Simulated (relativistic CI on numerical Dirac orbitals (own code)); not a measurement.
**He: one ion under different settings**

Aim: see what numerical and physical settings do to the SCF, the total energy and the lowest levels of He.

Program: relativistic CI on numerical Dirac orbitals (own code) version 3. Level of theory: Dirac-Coulomb-Breit CI, KLI orbitals optimised for each configuration, model QED (radiative potential, 1s self-energy scaled to tabulated hydrogen-like ionisation energies), numerical settings as typed. These are calculated values, not measurements, unless marked.

### Step 1. Starting point

| Item | Value |
| --- | --- |
| ion | He (He I) |
| nuclear charge | 2 |
| electrons | 2 |
| isotope | A = 4 |

### Step 2. The usual input

Input settings:

```ini
atom He  Z=2  charge=0  electrons=2
nucleus A=4  rms_radius_fm=1.6755
hamiltonian dirac-coulomb  breit=on  qed=on  c_scale=1
orbitals kli  potential=per-configuration
slater_scale 1
correlation none
mixing on
grid step=0.0125 r_max=62.6
scf mixing=0.4 start=green max_iterations=150 tolerance=2e-08 node_fill=0.05
configurations
  1s2
  1s 2s
  1s 2p
end
```

The run is started by

```console
$ python run_levels.py task.json out
```

The settings of every run stand in task.json; they run in order.

The program writes no log. Results of the run, from its result record (rounded, main fields):

```text
{
  "status": "converged",
  "levels [i, E_cm, J2, conf, term, w_term, w_jj]": [
    [0, 0, 0, "1s2", "1S", 1, 1],
    [1, 151134.55, 2, "1s 2s", "3S", 1, 1],
    [2, 157554.43, 0, "1s 2s", "1S", 1, 1],
    [3, 160344.23, 4, "1s 2p", "3P*", 1, 1],
    [4, 160344.39, 2, "1s 2p", "3P*", 1, 0.6668],
    [5, 160345.43, 0, "1s 2p", "3P*", 1, 1],
    [6, 163171.73, 2, "1s 2p", "1P*", 1, 0.6668]
  ],
  "total_energy [Ha]": -2.8617261424,
  "n_levels_all": 7,
  "overlap": 9.44923e-14,
  "scf_iterations": [9, 10, 8],
  "orbital_energies [Ha]": {"1s": -0.91799},
  "configurations [conf, odd, states, E_av_Ha, breit_Ha, qed_Ha]": [
    ["1s2", 0, 1, -2.861812643, 6.378e-05, 2.272e-05],
    ["1s 2s", 0, 4, -2.165716165, 1.522e-06, 1.632e-05],
    ["1s 2p", 1, 12, -2.127839191, 1.216e-06, 1.587e-05]
  ],
  "scf_steps of the first configuration [iteration, E_Ha, residual, outer_eigenvalue_Ha]": [
    [1, -2.81892564, 0.203, -1.257],
    [2, -2.84989803, 0.105, -1.089],
    [3, -2.86174648, 0.00422, -0.9148],
    [4, -2.86179166, 0.00422, -0.9247],
    [5, -2.86181257, 0.000244, -0.9176],
    [6, -2.86181263, 8.24e-05, -0.9179],
    [7, -2.86181264, 1.48e-06, -0.918],
    [8, -2.86181264, 8.2e-07, -0.918],
    [9, -2.86181264, 1.04e-09, -0.918]
  ]
}
```

Run time: 0.096 s. Hardware: 1 thread of Neoverse-N1, shared host.

### Step 3. Tolerance 1e-06

Settings: those of step 2 with these lines changed.

```diff
@@ -8,3 +8,3 @@
 grid step=0.0125 r_max=62.6
-scf mixing=0.4 start=green max_iterations=150 tolerance=2e-08 node_fill=0.05
+scf mixing=0.4 start=green max_iterations=150 tolerance=1e-06 node_fill=0.05
 configurations
```

From the record:

```text
{
  "status": "converged",
  "levels [i, E_cm, J2, conf, term, w_term]": [
    [0, 0, 0, "1s2", "1S", 1],
    [1, 151134.55, 2, "1s 2s", "3S", 1],
    [2, 157554.43, 0, "1s 2s", "1S", 1],
    [3, 160344.23, 4, "1s 2p", "3P*", 1],
    [4, 160344.38, 2, "1s 2p", "3P*", 1],
    [5, 160345.42, 0, "1s 2p", "3P*", 1],
    [6, 163171.76, 2, "1s 2p", "1P*", 1]
  ],
  "total_energy [Ha]": -2.8617261425,
  "n_levels_all": 7,
  "overlap": 9.47921e-14,
  "scf_iterations": [8, 8, 6],
  "orbital_energies [Ha]": {"1s": -0.917989},
  "configurations [conf, odd, states, E_av_Ha, breit_Ha, qed_Ha]": [
    ["1s2", 0, 1, -2.861812643, 6.378e-05, 2.272e-05],
    ["1s 2s", 0, 4, -2.165716165, 1.522e-06, 1.632e-05],
    ["1s 2p", 1, 12, -2.127839181, 1.216e-06, 1.587e-05]
  ],
  "scf_steps of the first configuration [iteration, E_Ha, residual, outer_eigenvalue_Ha]": [
    [1, -2.81892564, 0.203, -1.257],
    [2, -2.84989803, 0.105, -1.089],
    [3, -2.86174648, 0.00422, -0.9148],
    [4, -2.86179166, 0.00422, -0.9247],
    [5, -2.86181257, 0.000244, -0.9176],
    [6, -2.86181263, 8.24e-05, -0.9179],
    [7, -2.86181264, 1.48e-06, -0.918],
    [8, -2.86181264, 8.2e-07, -0.918]
  ]
}
```

Run time: 0.089 s. Hardware: 1 thread of Neoverse-N1, shared host.

### Step 4. Start potential bare

Settings: those of step 3 with these lines changed.

```diff
@@ -8,3 +8,3 @@
 grid step=0.0125 r_max=62.6
-scf mixing=0.4 start=green max_iterations=150 tolerance=1e-06 node_fill=0.05
+scf mixing=0.4 start=bare max_iterations=150 tolerance=2e-08 node_fill=0.05
 configurations
```

From the record:

```text
{
  "status": "converged",
  "levels [i, E_cm, J2, conf, term, w_term]": [
    [0, 0, 0, "1s2", "1S", 1],
    [1, 151134.55, 2, "1s 2s", "3S", 1],
    [2, 157554.43, 0, "1s 2s", "1S", 1],
    [3, 160344.23, 4, "1s 2p", "3P*", 1],
    [4, 160344.39, 2, "1s 2p", "3P*", 1],
    [5, 160345.43, 0, "1s 2p", "3P*", 1],
    [6, 163171.73, 2, "1s 2p", "1P*", 1]
  ],
  "total_energy [Ha]": -2.8617261424,
  "n_levels_all": 7,
  "overlap": 9.42344e-14,
  "scf_iterations": [9, 10, 10],
  "orbital_energies [Ha]": {"1s": -0.91799},
  "configurations [conf, odd, states, E_av_Ha, breit_Ha, qed_Ha]": [
    ["1s2", 0, 1, -2.861812643, 6.378e-05, 2.272e-05],
    ["1s 2s", 0, 4, -2.165716165, 1.522e-06, 1.632e-05],
    ["1s 2p", 1, 12, -2.127839191, 1.216e-06, 1.587e-05]
  ],
  "scf_steps of the first configuration [iteration, E_Ha, residual, outer_eigenvalue_Ha]": [
    [1, -2.75011427, 0.518, -2],
    [2, -2.82589872, 0.302, -1.51],
    [3, -2.85981147, 0.0271, -0.8809],
    [4, -2.86046047, 0.0299, -0.9644],
    [5, -2.86181263, 0.000115, -0.9182],
    [6, -2.86181262, 0.000113, -0.9182],
    [7, -2.86181264, 2.44e-06, -0.918],
    [8, -2.86181264, 7.15e-07, -0.918],
    [9, -2.86181264, 6.4e-10, -0.918]
  ]
}
```

Wall time 0.093 s (1 thread of Neoverse-N1, shared host).

### Step 5. Iteration limit 30, speed-of-light factor 2, start potential previous

Input settings:

```ini
atom He  Z=2  charge=0  electrons=2
nucleus A=4  rms_radius_fm=1.6755
hamiltonian dirac-coulomb  breit=on  qed=on  c_scale=2
orbitals kli  potential=per-configuration
slater_scale 1
correlation none
mixing on
grid step=0.0125 r_max=62.6
scf mixing=0.4 start=previous max_iterations=30 tolerance=2e-08 node_fill=0.05
configurations
  1s2
  1s 2s
  1s 2p
end
```

From the record:

```text
{
  "status": "converged",
  "levels [i, E_cm, J2, conf, term, w_term]": [
    [0, 0, 0, "1s2", "1S", 1],
    [1, 151142.04, 2, "1s 2s", "3S", 1],
    [2, 157560.09, 0, "1s 2s", "1S", 1],
    [3, 160350.2, 4, "1s 2p", "3P*", 1],
    [4, 160350.24, 2, "1s 2p", "3P*", 1],
    [5, 160350.5, 0, "1s 2p", "3P*", 1],
    [6, 163178.27, 2, "1s 2p", "1P*", 1]
  ],
  "total_energy [Ha]": -2.8616746381,
  "n_levels_all": 7,
  "overlap": 9.36445e-14,
  "scf_iterations": [8, 10, 9],
  "orbital_energies [Ha]": {"1s": -0.917964},
  "configurations [conf, odd, states, E_av_Ha, breit_Ha, qed_Ha]": [
    ["1s2", 0, 1, -2.861712631, 1.594e-05, 2.205e-05],
    ["1s 2s", 0, 4, -2.165630975, 3.806e-07, 1.584e-05],
    ["1s 2p", 1, 12, -2.127758913, 3.041e-07, 1.54e-05]
  ],
  "scf_steps of the first configuration [iteration, E_Ha, residual, outer_eigenvalue_Ha]": [
    [1, -2.71445056, 0.19, -0.6252],
    [2, -2.83074446, 0.0962, -0.7772],
    [3, -2.86158312, 0.00733, -0.9187],
    [4, -2.86170294, 0.00346, -0.9237],
    [5, -2.86171262, 0.000109, -0.9178],
    [6, -2.86171263, 5.98e-05, -0.9179],
    [7, -2.86171263, 3.47e-07, -0.918],
    [8, -2.86171263, 1.39e-08, -0.918]
  ]
}
```

Wall time 0.091 s (1 thread of Neoverse-N1, shared host).

A changed speed of light describes a fictitious ion. The QED potentials keep the true α.

### Step 6. Start potential thomas-fermi

Input settings:

```ini
atom He  Z=2  charge=0  electrons=2
nucleus A=4  rms_radius_fm=1.6755
hamiltonian dirac-coulomb  breit=on  qed=on  c_scale=1
orbitals kli  potential=per-configuration
slater_scale 1
correlation none
mixing on
grid step=0.0125 r_max=62.6
scf mixing=0.4 start=thomas-fermi max_iterations=150 tolerance=2e-08 node_fill=0.05
configurations
  1s2
  1s 2s
  1s 2p
end
```

From the record:

```text
{
  "status": "converged",
  "levels [i, E_cm, J2, conf, term, w_term]": [
    [0, 0, 0, "1s2", "1S", 1],
    [1, 151134.55, 2, "1s 2s", "3S", 1],
    [2, 157554.43, 0, "1s 2s", "1S", 1],
    [3, 160344.23, 4, "1s 2p", "3P*", 1],
    [4, 160344.39, 2, "1s 2p", "3P*", 1],
    [5, 160345.43, 0, "1s 2p", "3P*", 1],
    [6, 163171.73, 2, "1s 2p", "1P*", 1]
  ],
  "total_energy [Ha]": -2.8617261424,
  "n_levels_all": 7,
  "overlap": 9.51072e-14,
  "scf_iterations": [8, 11, 10],
  "orbital_energies [Ha]": {"1s": -0.91799},
  "configurations [conf, odd, states, E_av_Ha, breit_Ha, qed_Ha]": [
    ["1s2", 0, 1, -2.861812643, 6.378e-05, 2.272e-05],
    ["1s 2s", 0, 4, -2.165716165, 1.522e-06, 1.632e-05],
    ["1s 2p", 1, 12, -2.127839191, 1.216e-06, 1.587e-05]
  ],
  "scf_steps of the first configuration [iteration, E_Ha, residual, outer_eigenvalue_Ha]": [
    [1, -2.71455228, 0.19, -0.6252],
    [2, -2.83084591, 0.0962, -0.7773],
    [3, -2.86168314, 0.00733, -0.9187],
    [4, -2.86180295, 0.00346, -0.9237],
    [5, -2.86181264, 0.000109, -0.9178],
    [6, -2.86181264, 5.98e-05, -0.9179],
    [7, -2.86181264, 3.47e-07, -0.918],
    [8, -2.86181264, 1.39e-08, -0.918]
  ]
}
```

Run time: 0.095 s. Hardware: 1 thread of Neoverse-N1, shared host.

### Step 7. Grid step 0.08

Settings: those of step 6 with these lines changed.

```diff
@@ -7,4 +7,4 @@
 mixing on
-grid step=0.0125 r_max=62.6
-scf mixing=0.4 start=thomas-fermi max_iterations=150 tolerance=2e-08 node_fill=0.05
+grid step=0.08 r_max=62.6
+scf mixing=0.4 start=green max_iterations=68 tolerance=2e-08 node_fill=0.05
 configurations
```

From the record:

```text
{
  "status": "converged",
  "levels [i, E_cm, J2, conf, term, w_term]": [
    [0, 0, 0, "1s2", "1S", 1],
    [1, 151134.34, 2, "1s 2s", "3S", 1],
    [2, 157554.22, 0, "1s 2s", "1S", 1],
    [3, 160343.98, 4, "1s 2p", "3P*", 1],
    [4, 160344.14, 2, "1s 2p", "3P*", 1],
    [5, 160345.17, 0, "1s 2p", "3P*", 1],
    [6, 163171.47, 2, "1s 2p", "1P*", 1]
  ],
  "total_energy [Ha]": -2.8617226457,
  "n_levels_all": 7,
  "overlap": 9.92463e-09,
  "scf_iterations": [9, 10, 8],
  "orbital_energies [Ha]": {"1s": -0.917989},
  "configurations [conf, odd, states, E_av_Ha, breit_Ha, qed_Ha]": [
    ["1s2", 0, 1, -2.861809148, 6.378e-05, 2.273e-05],
    ["1s 2s", 0, 4, -2.165713621, 1.522e-06, 1.632e-05],
    ["1s 2p", 1, 12, -2.127836853, 1.216e-06, 1.587e-05]
  ],
  "scf_steps of the first configuration [iteration, E_Ha, residual, outer_eigenvalue_Ha]": [
    [1, -2.81892223, 0.203, -1.257],
    [2, -2.84989457, 0.105, -1.089],
    [3, -2.86174299, 0.00423, -0.9148],
    [4, -2.86178816, 0.00422, -0.9247],
    [5, -2.86180908, 0.000244, -0.9176],
    [6, -2.86180914, 8.24e-05, -0.9179],
    [7, -2.86180915, 1.48e-06, -0.918],
    [8, -2.86180915, 8.2e-07, -0.918],
    [9, -2.86180915, 1.04e-09, -0.918]
  ]
}
```

Run time: 0.034 s. Hardware: 1 thread of Neoverse-N1, shared host.


### Step 8. The runs side by side

| setting | total energy less usual (Ha) | largest shift of a level among the lowest eight of both runs, same label and place (cm⁻¹) | SCF iterations | time | lowest level | kind of change |
| --- | --- | --- | --- | --- | --- | --- |
| usual | 0 | 0 | 27 | 0.096 s | 1s2 1S0 | - |
| tolerance 1e-06 | 0 | 0.0288 | 22 | 0.089 s | 1s2 1S0 | numerical |
| start potential bare | 0 | 0 | 29 | 0.093 s | 1s2 1S0 | numerical |
| iteration limit 30, speed-of-light factor 2, start potential previous | 5.15e-05 | 7.49 | 27 | 0.091 s | 1s2 1S0 | unphysical constant |
| start potential thomas-fermi | 0 | 0 | 29 | 0.095 s | 1s2 1S0 | numerical |
| grid step 0.08 | 3.5e-06 | 0.258 | 27 | 0.034 s | 1s2 1S0 | extreme, harmless here |

### Step 9. Summary of results

| quantity | value |
| --- | --- |
| lowest level, usual settings | 1s2 1S0 |
| total energy | -2.8617 Ha |
| first excitation | 151135 cm⁻¹ |

Among the runs whose levels can be followed, they move most under «iteration limit 30, speed-of-light factor 2, start potential previous» (unphysical constant), by up to 7.49 cm⁻¹. No visible change in the result comes from «tolerance 1e-06» or «start potential bare» or «start potential thomas-fermi». Only the listed configurations are in the model. Near neutrality, missing correlation can shift configurations against each other by thousands of cm⁻¹.
